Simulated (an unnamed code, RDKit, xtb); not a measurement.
# Isomers of C4H9ClO2Si, a sample narrowed down

A sample of isomers of C4H9ClO2Si is drawn. Aim: find which of them has the lowest free energy at 298.15 K, then its properties. The sample is small against all isomers, and the most stable one of this formula need not be in it.

Plan: many cheap relaxations first (GFN2-xTB), then density-functional screening, relaxation at B3LYP/def2-SVP, vibrations (at GFN2-xTB) and a final energy. The numbers are computed, not measured.

### 1 Drawing up candidates

Isomers were taken from a list of plausible structures; this is a sample, not all of them. That gives 14 candidates.

| label | SMILES | spin |
| --- | --- | --- |
| c046 | C[C@@H](Cl)[C@@H]([SiH3])OC=O | singlet |
| c057 | Cl[SiH]1OCCCCO1 | singlet |
| c176 | CC(C)O[Si@H](Cl)C=O | singlet |
| c230 | CC(=O)O[SiH2]CCCl | singlet |
| c238 | C=CO[Si@H](CCl)OC | singlet |
| c361 | O=C(CCCl)CO[SiH3] | singlet |
| c496 | C[C@@H]1CCO[Si@H](Cl)O1 | singlet |
| c583 | CO[Si@@H]1C[C@H](Cl)CO1 | singlet |
| c605 | C[C@H](Cl)[SiH]1OCCO1 | singlet |
| c723 | CO[C@H](CCl)C(=O)[SiH3] | singlet |
| c833 | CCC(=O)OC[SiH2]Cl | singlet |
| c851 | CO/C=C\[C@H](Cl)[SiH2]O | singlet |
| c860 | C=C[C@H](Cl)CO[SiH2]O | singlet |
| c959 | C=C[C@@H](Cl)[Si@H](O)OC | singlet |

Candidates are built by distance geometry, with a force field where one applies, in up to four conformers (letters a to d).

### 2 First filter: tight binding

All 48 starts are relaxed the same way. One of them, c833b (taken from a list of plausible isomers, embedded by distance geometry and MMFF94), in full:

The input, start.xyz:

```xyz
17
c833b
C      2.026303    -2.109478     2.231381
C      1.695896    -0.654775     2.432319
C      1.146227     0.007629     1.156779
C      0.474673     2.055997     0.187092
Cl    -1.650780     3.225849    -1.912121
O      1.117617    -0.540267     0.041323
O      0.885924     1.292766     1.388561
Si    -1.312176     1.891116    -0.347999
H      1.186499    -2.651547     1.855948
H      2.356356    -2.512214     3.158922
H      2.845555    -2.218408     1.517714
H      2.547462    -0.121327     2.769745
H      0.836198    -0.560269     3.156607
H      0.650664     3.111491     0.446707
H      1.141629     1.850210    -0.629629
H     -2.249602     2.272128     0.702778
H     -1.663181     0.551194    -0.911410
```

Started as:

```sh
$ xtb start.xyz --gfn 2 --opt
```

The program printed, cut to the lines that bear on the results:

```text
* xtb version 6.7.1
[...]
          :  # basis functions                  53          :
[...]
          :  # electrons                        48          :
[...]
          :  Hamiltonian                  GFN2-xTB          :
[...]
          :  net charge                          0          :
          :  unpaired electrons                  0          :
[...]
   *** convergence criteria satisfied after 14 iterations ***
[...]
   *** GEOMETRY OPTIMIZATION CONVERGED AFTER 36 ITERATIONS ***
[...]
   *** convergence criteria satisfied after 3 iterations ***
[...]
         ::                     SUMMARY                     ::
         :::::::::::::::::::::::::::::::::::::::::::::::::::::
         :: total energy             -27.634867114063 Eh    ::
         :: gradient norm              0.000567873689 Eh/a0 ::
         :: HOMO-LUMO gap              3.919459656672 eV    ::
         ::.................................................::
         :: SCC energy               -27.874313325988 Eh    ::
         :: -> isotropic ES            0.060619867322 Eh    ::
         :: -> anisotropic ES          0.000984848770 Eh    ::
         :: -> anisotropic XC         -0.000095710898 Eh    ::
         :: -> dispersion             -0.012180317321 Eh    ::
         :: repulsion energy           0.239446211925 Eh    ::
         :: add. restraining           0.000000000000 Eh    ::
         :: total charge               0.000000000000 e     ::
         :::::::::::::::::::::::::::::::::::::::::::::::::::::
[...]
        24        2.0000           -0.4046946             -11.0123 (HOMO)
        25                         -0.2606571              -7.0928 (LUMO)
[...]
     #   Z          covCN         q      C6AA      α(0)
     1   6          3.753    -0.108    22.625     6.783
     2   6          3.802    -0.082    22.058     6.687
     3   6          2.743     0.355    20.967     7.497
     4   6          3.605    -0.036    21.782     6.745
     5  17          0.803    -0.348   110.275    16.064
     6   8          1.220    -0.386    21.161     6.179
     7   8          1.705    -0.249    18.130     5.749
     8  14          3.893     0.519    96.263    18.765
     9   1          0.925     0.065     2.144     2.290
    10   1          0.925     0.055     2.255     2.348
    11   1          0.925     0.051     2.309     2.376
    12   1          0.924     0.072     2.064     2.247
    13   1          0.924     0.081     1.968     2.194
    14   1          0.924     0.050     2.324     2.384
[...]
molecular dipole:
                 x           y           z       tot (Debye)
 q only:        1.023      -1.036       1.168
   full:        1.453      -1.057       1.513       5.970
molecular quadrupole (traceless):
[...]
          | TOTAL ENERGY              -27.634867114063 Eh   |
          | GRADIENT NORM               0.000567873689 Eh/α |
          | HOMO-LUMO GAP               3.919459656672 eV   |
           -------------------------------------------------
[...]
```

### 3 The minima found

48 of the 48 relaxations converged; 1 ended on a minimum already found. 47 distinct structures remain, the lowest 22 here:

```csv
label,start,SMILES after,spin,energy (kcal/mol)
c496a,drawn,C[C@@H]1CCO[Si@H](Cl)O1,singlet,0.0
c496b,drawn,C[C@@H]1CCO[Si@H](Cl)O1,singlet,0.6
c057b,drawn,Cl[SiH]1OCCCCO1,singlet,2.7
c057a,drawn,Cl[SiH]1OCCCCO1,singlet,3.3
c583a,drawn,CO[Si@@H]1C[C@H](Cl)CO1,singlet,40.0
c583b,drawn,CO[Si@@H]1C[C@H](Cl)CO1,singlet,41.3
c583c,drawn,CO[Si@@H]1C[C@H](Cl)CO1,singlet,41.4
c605c,drawn,C[C@H](Cl)[SiH]1OCCO1,singlet,42.0
c605b,drawn,C[C@H](Cl)[SiH]1OCCO1,singlet,42.2
c605a,drawn,C[C@H](Cl)[SiH]1OCCO1,singlet,42.8
c860c,drawn,C=C[C@H](Cl)CO[SiH2]O,singlet,53.6
c860a,drawn,C=C[C@H](Cl)CO[SiH2]O,singlet,53.7
c860d,drawn,C=C[C@H](Cl)CO[SiH2]O,singlet,54.3
c860b,drawn,C=C[C@H](Cl)CO[SiH2]O,singlet,55.7
c833b,drawn,CCC(=O)OC[SiH2]Cl,singlet,56.0
c833c,drawn,CCC(=O)OC[SiH2]Cl,singlet,59.2
c230c,drawn,CC(=O)O[SiH2]CCCl,singlet,59.3
c833a,drawn,CCC(=O)OC[SiH2]Cl,singlet,59.4
c230a,drawn,CC(=O)O[SiH2]CCCl,singlet,59.5
c833d,drawn,CCC(=O)OC[SiH2]Cl,singlet,59.7
c230b,drawn,CC(=O)O[SiH2]CCCl,singlet,59.9
c230d,drawn,CC(=O)O[SiH2]CCCl,singlet,59.9
```

### 4 Second filter: single points

A choice of the minima (the low ones first, few conformers of a pattern, up to a cap) and the lowest that fell apart get a single point at r2SCAN-D4/def2-SVP on the tight-binding geometry, and one at HF/STO-3G for comparison. The lowest singlets are also tried as triplets at the same geometry (label ending in t). The first, c496a:

The input, input.yaml:

```yaml
crystal:
  periodic: [false, false, false]
  atoms:
    - {symbol: C, position_ang: [-1.983153, 0.737931, 3.389740]}
    - {symbol: C, position_ang: [-1.189134, 0.361283, 2.145527]}
    - {symbol: C, position_ang: [0.096093, 1.180056, 2.023315]}
    - {symbol: C, position_ang: [0.880828, 0.805448, 0.771201]}
    - {symbol: Cl, position_ang: [-2.392237, 2.060342, -1.482259]}
    - {symbol: O, position_ang: [0.145044, 1.039092, -0.403554]}
    - {symbol: O, position_ang: [-2.020887, 0.563343, 1.020030]}
    - {symbol: Si, position_ang: [-1.429799, 0.636890, -0.488923]}
    - {symbol: H, position_ang: [-1.407616, 0.516684, 4.284157]}
    - {symbol: H, position_ang: [-2.222043, 1.798266, 3.368800]}
    - {symbol: H, position_ang: [-2.912219, 0.175412, 3.412733]}
    - {symbol: H, position_ang: [-0.930571, -0.707634, 2.182620]}
    - {symbol: H, position_ang: [-0.173126, 2.236519, 1.963089]}
    - {symbol: H, position_ang: [0.718112, 1.017496, 2.903087]}
    - {symbol: H, position_ang: [1.161803, -0.254405, 0.809498]}
    - {symbol: H, position_ang: [1.791437, 1.406932, 0.694754]}
    - {symbol: H, position_ang: [-1.572512, -0.657431, -1.137991]}
basis:
  gaussian: {orbitals: def2-SVP}
magnetization: {spin_polarized: false, initial_magnetization: 0}
hamiltonian: {xc: r2scan, dispersion: d4}
scf: {lower_state_search: off}
```

Started as:

```sh
$ dft run input.yaml --threads 4 --pin off --max-ram 7830MiB --events-out events.jsonl --progress --plain --runs-dir runs
```

The program printed, cut to the lines that bear on the results:

```text
Warning: RAYON_NUM_THREADS=4 ignored (pool sized by the plan → 4); use --threads N
Functional definition: r2SCAN
  name "r2SCAN"
[...]
1831 factors; their error is unknown
[...]
mean field -28773.86249698 eV, -1057.4199431394 hartree, gradient 3.0e-6 eV, S^2 0.000000; 0 other end points of the search recorded, 0 dependent functions left out
reference -28773.86250860 eV, -1057.4199435667 hartree; 40, 40 occupied and 125, 125 virtual orbitals, 1831 factors
Total energy: -28773.99127989 eV, -1057.4246758242 hartree
Checks for a lower state left out: stability, starts, cluster_reference, orbital_swaps, neighbouring_geometries, increment
```

It took 2.5 s on 4 threads of Arm Neoverse V2, shared host; peak memory 0.25 GiB.

Relative energies in kcal/mol, each column from its lowest structure that stays in one piece:

```csv
label,SMILES,spin,GFN2-xTB,HF/STO-3G,r2SCAN-D4/def2-SVP
c496a,C[C@@H]1CCO[Si@H](Cl)O1,singlet,0.0,0.0,0.0
c496b,C[C@@H]1CCO[Si@H](Cl)O1,singlet,0.6,1.4,0.5
c057a,Cl[SiH]1OCCCCO1,singlet,3.3,2.8,1.6
c057b,Cl[SiH]1OCCCCO1,singlet,2.7,7.9,4.3
c496at,C[C@@H]1CCO[Si@H](Cl)O1,triplet,–,–,173.4
c057at,Cl[SiH]1OCCCCO1,triplet,–,–,178.2
```

### 5 Relaxing the best candidates

3 candidates are relaxed at B3LYP/def2-SVP (chosen among the lowest in one piece, one conformer a pattern, with other spins of them). The first, c496a:

The input, input.yaml:

```yaml
crystal:
  periodic: [false, false, false]
  atoms:
    - symbol: C
      position_ang: [-1.983153, 0.737931, 3.389740]
    - symbol: C
      position_ang: [-1.189134, 0.361283, 2.145527]
    - symbol: C
      position_ang: [0.096093, 1.180056, 2.023315]
    - symbol: C
      position_ang: [0.880828, 0.805448, 0.771201]
    - symbol: Cl
      position_ang: [-2.392237, 2.060342, -1.482259]
    - symbol: O
      position_ang: [0.145044, 1.039092, -0.403554]
    - symbol: O
      position_ang: [-2.020887, 0.563343, 1.020030]
    - symbol: Si
      position_ang: [-1.429799, 0.636890, -0.488923]
    - symbol: H
      position_ang: [-1.407616, 0.516684, 4.284157]
    - symbol: H
      position_ang: [-2.222043, 1.798266, 3.368800]
    - symbol: H
      position_ang: [-2.912219, 0.175412, 3.412733]
    - symbol: H
      position_ang: [-0.930571, -0.707634, 2.182620]
    - symbol: H
      position_ang: [-0.173126, 2.236519, 1.963089]
    - symbol: H
      position_ang: [0.718112, 1.017496, 2.903087]
    - symbol: H
      position_ang: [1.161803, -0.254405, 0.809498]
    - symbol: H
      position_ang: [1.791437, 1.406932, 0.694754]
    - symbol: H
      position_ang: [-1.572512, -0.657431, -1.137991]
basis:
  gaussian:
    orbitals: def2-SVP
hamiltonian:
  xc: {name: B3LYP}
scf:
  lower_state_search: off
relax:
  f_tol: 0.006
```

Started as:

```sh
$ dft run input.yaml --threads 4 --pin off --max-ram 7830MiB --events-out events.jsonl --progress --plain --runs-dir runs
```

The program printed, cut to the lines that bear on the results:

```text
Warning: RAYON_NUM_THREADS=4 ignored (pool sized by the plan → 4); use --threads N
[...]
Functional definition: B3LYP
  name "B3LYP"
[...]
1782 factors; integrals over basis functions are off by at most 4.3e-4 eV
[...]
mean field -28780.77498494 eV, -1057.6739723867 hartree, gradient 5.6e-6 eV, S^2 0.000000; 0 other end points of the search recorded, 0 dependent functions left out
[...]
reference -28780.77526790 eV, -1057.6739827852 hartree; 40, 40 occupied and 125, 125 virtual orbitals, 1782 factors
relax step   1: F+E_penalty+E_count = -28780.77498494 eV  Δ(F+E_penalty+E_count) = +0.000e0 eV  max|allowed force component| = 1.109e0 eV/Å  Δτ_max = 0.0000 Å  (15 SCF iters, accepted)
[...]
relax step   4: F+E_penalty+E_count = -28780.95875301 eV  Δ(F+E_penalty+E_count) = -3.850e-3 eV  max|allowed force component| = 1.150e-1 eV/Å  Δτ_max = 0.0375 Å  (19 SCF iters, accepted)
[...]
Atom 8 at    -1.459512     0.761715     4.298002 Å, force    -0.000288    -0.000062    -0.001286 eV/Å
Atom 9 at    -2.393840     1.772584     3.153536 Å, force    -0.000486    -0.000041     0.001232 eV/Å
Atom 10 at    -2.888969     0.088048     3.462384 Å, force     0.000428     0.000685    -0.000043 eV/Å
Atom 11 at    -0.774919    -0.739704     2.432791 Å, force    -0.000737    -0.002404    -0.000227 eV/Å
Atom 12 at    -0.279262     2.221854     1.800518 Å, force     0.000585     0.001549     0.000267 eV/Å
Atom 13 at     0.698249     1.199900     2.869448 Å, force    -0.000136    -0.000437     0.000383 eV/Å
Atom 14 at     1.391935    -0.235644     0.982936 Å, force     0.000997    -0.001550    -0.000585 eV/Å
Atom 15 at     1.760110     1.466462     0.626378 Å, force    -0.000011    -0.000147    -0.000047 eV/Å
Atom 16 at    -1.896961    -0.411864    -1.490848 Å, force    -0.000873     0.000910    -0.001125 eV/Å
Dipole moment:     0.328533    -0.153015     0.517096 e Å
Checks for a lower state left out: stability, starts, cluster_reference, orbital_swaps, neighbouring_geometries, increment
```

Run time: 43 s. Hardware: 4 threads of Arm Neoverse V2, shared host; peak memory 0.48 GiB.

Energy change by step (eV): 0.0000, -0.1630, -0.1799, -0.1838, -0.1908, -0.1948, -0.2038, -0.2096, -0.2123, -0.2136, -0.2135, -0.2139, -0.2140, -0.2140.

After the run. Some bond lengths: C1–C2 1.521 Å, C2–C3 1.535 Å, C3–C4 1.530 Å, C4–O6 1.425 Å, C2–O7 1.437 Å, Cl5–Si8 2.079 Å, O6–Si8 1.653 Å, O7–Si8 1.653 Å, C1–H9 1.102 Å, C1–H10 1.102 Å, C1–H11 1.100 Å, C2–H12 1.107 Å, C3–H13 1.105 Å, C3–H14 1.103 Å, C4–H15 1.106 Å, C4–H16 1.103 Å. Some angles: C1–C2–C3 113.0°, C1–C2–O7 108.3°, C3–C2–O7 111.3°, C2–C3–C4 113.6°, C3–C4–O6 113.1°, C4–O6–Si8 122.8°, C2–O7–Si8 124.1°, Cl5–Si8–O6 110.1°, Cl5–Si8–O7 110.1°, O6–Si8–O7 107.0°.

### 6 The relaxed candidates

```
 label     spin  r2SCAN-D4/def2-SVP (kcal/mol)  B3LYP/def2-SVP, relaxed (kcal/mol)     time                                                  note
 c496a  singlet                            0.0                                 0.0     43 s                                                      
 c057a  singlet                            1.6                                 0.6     41 s                                                      
c496at  triplet                          173.4                               101.2  3.4 min  fell apart ([CH3][CH]1[CH2][CH2][O][SiH][O]1.[Cl] ‡)
```

‡ marks the bonded skeleton alone, with all bonds drawn single: no Lewis structure was assigned that passes a check against the bond lengths.

c496a: Some bond lengths: C1–C2 1.521 Å, C2–C3 1.535 Å, C3–C4 1.530 Å, C4–O6 1.425 Å, C2–O7 1.437 Å, Cl5–Si8 2.079 Å, O6–Si8 1.653 Å, O7–Si8 1.653 Å, C1–H9 1.102 Å, C1–H10 1.102 Å, C1–H11 1.100 Å, C2–H12 1.107 Å, C3–H13 1.105 Å, C3–H14 1.103 Å, C4–H15 1.106 Å, C4–H16 1.103 Å. Some angles: C1–C2–C3 113.0°, C1–C2–O7 108.3°, C3–C2–O7 111.3°, C2–C3–C4 113.6°, C3–C4–O6 113.1°, C4–O6–Si8 122.8°, C2–O7–Si8 124.1°, Cl5–Si8–O6 110.1°, Cl5–Si8–O7 110.1°, O6–Si8–O7 107.0°.

c057a: Some bond lengths: C1–C2 1.528 Å, C2–C3 1.537 Å, C3–C4 1.530 Å, C1–O6 1.424 Å, C4–O7 1.422 Å, Cl5–Si8 2.074 Å, O6–Si8 1.650 Å, O7–Si8 1.651 Å, Si8–H9 1.473 Å, C1–H10 1.107 Å, C1–H11 1.102 Å, C2–H12 1.105 Å, C2–H13 1.104 Å, C3–H14 1.105 Å, C3–H15 1.104 Å, C4–H16 1.107 Å. Some angles: C1–C2–C3 116.7°, C2–C1–O6 112.6°, C2–C3–C4 116.9°, C3–C4–O7 113.7°, C1–O6–Si8 124.9°, C4–O7–Si8 127.2°, Cl5–Si8–O6 111.3°, Cl5–Si8–O7 106.2°, O6–Si8–O7 109.7°, C1–C2–H12 108.2°.

c496at: Bond lengths: C1–C2 1.520 Å, C2–C3 1.532 Å, C3–C4 1.529 Å, C4–O6 1.421 Å, C2–O7 1.441 Å, O6–Si8 1.665 Å, O7–Si8 1.725 Å, C1–H9 1.101 Å, C1–H10 1.100 Å, C1–H11 1.100 Å, C2–H12 1.111 Å, C3–H13 1.103 Å, C3–H14 1.103 Å, C4–H15 1.107 Å, C4–H16 1.103 Å, Si8–H17 1.513 Å. Some angles: C1–C2–C3 114.1°, C1–C2–O7 108.6°, C3–C2–O7 111.0°, C2–C3–C4 113.1°, C3–C4–O6 113.3°, C4–O6–Si8 127.5°, C2–O7–Si8 122.6°, O6–Si8–O7 104.3°, C1–C2–H12 108.8°, C3–C2–H12 108.7°. A long bond or contact: Cl5–Si8 3.036 Å.

### 7 Harmonic analysis of the finalists

The lowest few in one piece go on as finalists (c496at drops out). In this search the thermal terms come from GFN2-xTB at its own nearest minimum. The first, c496a:

The input, start.xyz:

```xyz
17
c496a
C     -2.021178     0.754829     3.350311
C     -1.142723     0.279281     2.202694
C      0.072142     1.186448     1.961503
C      0.935174     0.750107     0.775719
Cl    -2.240951     2.413005    -1.053735
O      0.204354     0.661010    -0.444362
O     -1.957601     0.173130     1.024092
Si    -1.446027     0.575064    -0.495541
H     -1.459512     0.761715     4.298002
H     -2.393840     1.772584     3.153536
H     -2.888969     0.088048     3.462384
H     -0.774919    -0.739704     2.432791
H     -0.279262     2.221854     1.800518
H      0.698249     1.199900     2.869448
H      1.391935    -0.235644     0.982936
H      1.760110     1.466462     0.626378
H     -1.896961    -0.411864    -1.490848
```

Started as:

```sh
$ xtb start.xyz --gfn 2 --ohess tight
```

The program printed, cut to the lines that bear on the results:

```text
* xtb version 6.7.1
[...]
          :  # basis functions                  53          :
[...]
          :  # electrons                        48          :
[...]
          :  Hamiltonian                  GFN2-xTB          :
[...]
          :  net charge                          0          :
          :  unpaired electrons                  0          :
[...]
   *** convergence criteria satisfied after 14 iterations ***
[...]
   *** GEOMETRY OPTIMIZATION CONVERGED AFTER 20 ITERATIONS ***
[...]
   *** convergence criteria satisfied after 3 iterations ***
[...]
         ::                     SUMMARY                     ::
         :::::::::::::::::::::::::::::::::::::::::::::::::::::
         :: total energy             -27.724134075195 Eh    ::
         :: gradient norm              0.000192496076 Eh/a0 ::
         :: HOMO-LUMO gap              6.882691439655 eV    ::
         ::.................................................::
         :: SCC energy               -27.959084817613 Eh    ::
         :: -> isotropic ES            0.064194559242 Eh    ::
         :: -> anisotropic ES         -0.000597838567 Eh    ::
         :: -> anisotropic XC         -0.003197714505 Eh    ::
         :: -> dispersion             -0.013487612606 Eh    ::
         :: repulsion energy           0.234950742418 Eh    ::
         :: add. restraining           0.000000000000 Eh    ::
         :: total charge               0.000000000000 e     ::
         :::::::::::::::::::::::::::::::::::::::::::::::::::::
[...]
        24        2.0000           -0.4233501             -11.5199 (HOMO)
        25                         -0.1704148              -4.6372 (LUMO)
[...]
molecular dipole:
                 x           y           z       tot (Debye)
 q only:        0.521      -0.560       0.996
   full:        0.927      -0.794       1.415       4.749
molecular quadrupole (traceless):
[...]
          | TOTAL ENERGY              -27.724134075261 Eh   |
          | TOTAL ENTHALPY            -27.584093027115 Eh   |
          | TOTAL FREE ENERGY         -27.628828896187 Eh   |
          | GRADIENT NORM               0.000192238169 Eh/α |
[...]
```

### 8 Zero-point energy and free-energy terms

As xtb prints them, at 298.15 K, with its own treatment of low modes:

| label | SMILES | spin | lowest mode (cm⁻¹) | zero-point (kcal/mol) | G − E (kcal/mol) |
| --- | --- | --- | --- | --- | --- |
| c496a | C[C@@H]1CCO[Si@H](Cl)O1 | singlet | 65 | 81.5 | 59.8 |
| c057a | Cl[SiH]1OCCCCO1 | singlet | 37 | 82.0 | 60.4 |

### 9 Energies at the top level

Single points at CCSD(T)/def2-SVP + MP2/def2-TZVPP - MP2/def2-SVP on the refined geometries decide the order.

c496a, CCSD(T)/def2-SVP:

The input, input.yaml:

```yaml
crystal:
  periodic: [false, false, false]
  atoms:
    - {symbol: C, position_ang: [-2.021178, 0.754829, 3.350311]}
    - {symbol: C, position_ang: [-1.142723, 0.279281, 2.202694]}
    - {symbol: C, position_ang: [0.072142, 1.186448, 1.961503]}
    - {symbol: C, position_ang: [0.935174, 0.750107, 0.775719]}
    - {symbol: Cl, position_ang: [-2.240951, 2.413005, -1.053735]}
    - {symbol: O, position_ang: [0.204354, 0.661010, -0.444362]}
    - {symbol: O, position_ang: [-1.957601, 0.173130, 1.024092]}
    - {symbol: Si, position_ang: [-1.446027, 0.575064, -0.495541]}
    - {symbol: H, position_ang: [-1.459512, 0.761715, 4.298002]}
    - {symbol: H, position_ang: [-2.393840, 1.772584, 3.153536]}
    - {symbol: H, position_ang: [-2.888969, 0.088048, 3.462384]}
    - {symbol: H, position_ang: [-0.774919, -0.739704, 2.432791]}
    - {symbol: H, position_ang: [-0.279262, 2.221854, 1.800518]}
    - {symbol: H, position_ang: [0.698249, 1.199900, 2.869448]}
    - {symbol: H, position_ang: [1.391935, -0.235644, 0.982936]}
    - {symbol: H, position_ang: [1.760110, 1.466462, 0.626378]}
    - {symbol: H, position_ang: [-1.896961, -0.411864, -1.490848]}
basis:
  gaussian: {orbitals: def2-SVP}
correlation: {method: ccsd_t, frozen_orbitals: {O: 1, H: 0, Cl: 5, C: 1, Si: 5}}
```

Started as:

```sh
$ dft run input.yaml --threads 4 --pin off --max-ram 7830MiB --events-out events.jsonl --progress --plain --runs-dir runs
```

The program printed, cut to the lines that bear on the results:

```text
Warning: RAYON_NUM_THREADS=4 ignored (pool sized by the plan → 4); use --threads N
Functional definition: HF
  name "HF"
[...]
1635 factors; integrals over basis functions are off by at most 1.4e-3 eV
[...]
mean field -28695.60739486 eV, -1054.5441211798 hartree, gradient 1.7e-6 eV, S^2 0.000000; 0 other end points of the search recorded, 0 dependent functions left out
16 core orbitals not correlated: weight in the atoms' cores, before any rotation towards them, 1.000 or more for the frozen orbitals, at most 0.000 for the correlated occupied ones
reference -28695.60739486 eV, -1054.5441211798 hartree; 24, 24 occupied and 125, 125 virtual orbitals, 1635 factors
second order -31.13142398 eV of doubles, -0.00000000 eV of singles
cycle   1  -32.20703774 eV  change    -1.1e0 eV  update   1.2e-1
[...]
cycle   8  -33.14749980 eV  change    5.7e-5 eV  update   4.3e-5
perturbative correction -0.93250523 eV, -0.0342689351 hartree
Total energy: -28729.68739989 eV, -1055.7965382645 hartree
```

Run time: 59 s. Hardware: 4 threads of Arm Neoverse V2, shared host; peak memory 1.8 GiB.

(Continued in part 2 of 2.)
